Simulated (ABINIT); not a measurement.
ScCl:

```
CELL_PARAMETERS angstrom
3.51884 0.00000 0.00000
-1.75942 3.04740 0.00000
0.00000 0.00000 4.88653
ATOMIC_POSITIONS crystal
Sc 0.00000 0.00000 0.50000
Cl 0.00000 0.00000 0.00000
```

The cell was built by a generator and needn't be a form met in nature.

The cell isn't the ideal one: cell taken from the last step of an earlier PBE relaxation by this program, which needn't have reached its minimum.

Base run:

```yaml
Program: ABINIT 10.8.3 (patched build)
Functional: RPBE
Potentials_or_basis: JTH PAW PBE v2.0
Cutoff: 680 eV
k_mesh: 8 × 8 × 6
Occupations: fermi-dirac, width 0.05 eV
Spin: no spin polarisation
```

Its results: band gap on the k mesh none (metal or under the smearing width); pressure 2.0 GPa.

Task: The run is repeated on the same cell with these changes: functional from RPBE to PBE. What comes out?

Result: Band gap on the k mesh none (metal or under the smearing width); pressure 0.0 GPa.

PBE binds more tightly than RPBE, so the same cell stands under less pressure.

Wall time of the runs with 2 atoms in the input: RPBE single point, 36 s; PBE band structure, 72 s. They ran on one thread of Arm Neoverse V2. Launch command: `abinit run.abi > log 2>&1`. The times give a sense of scale, and aren't a controlled comparison. The hosts were shared, so the times are rough.
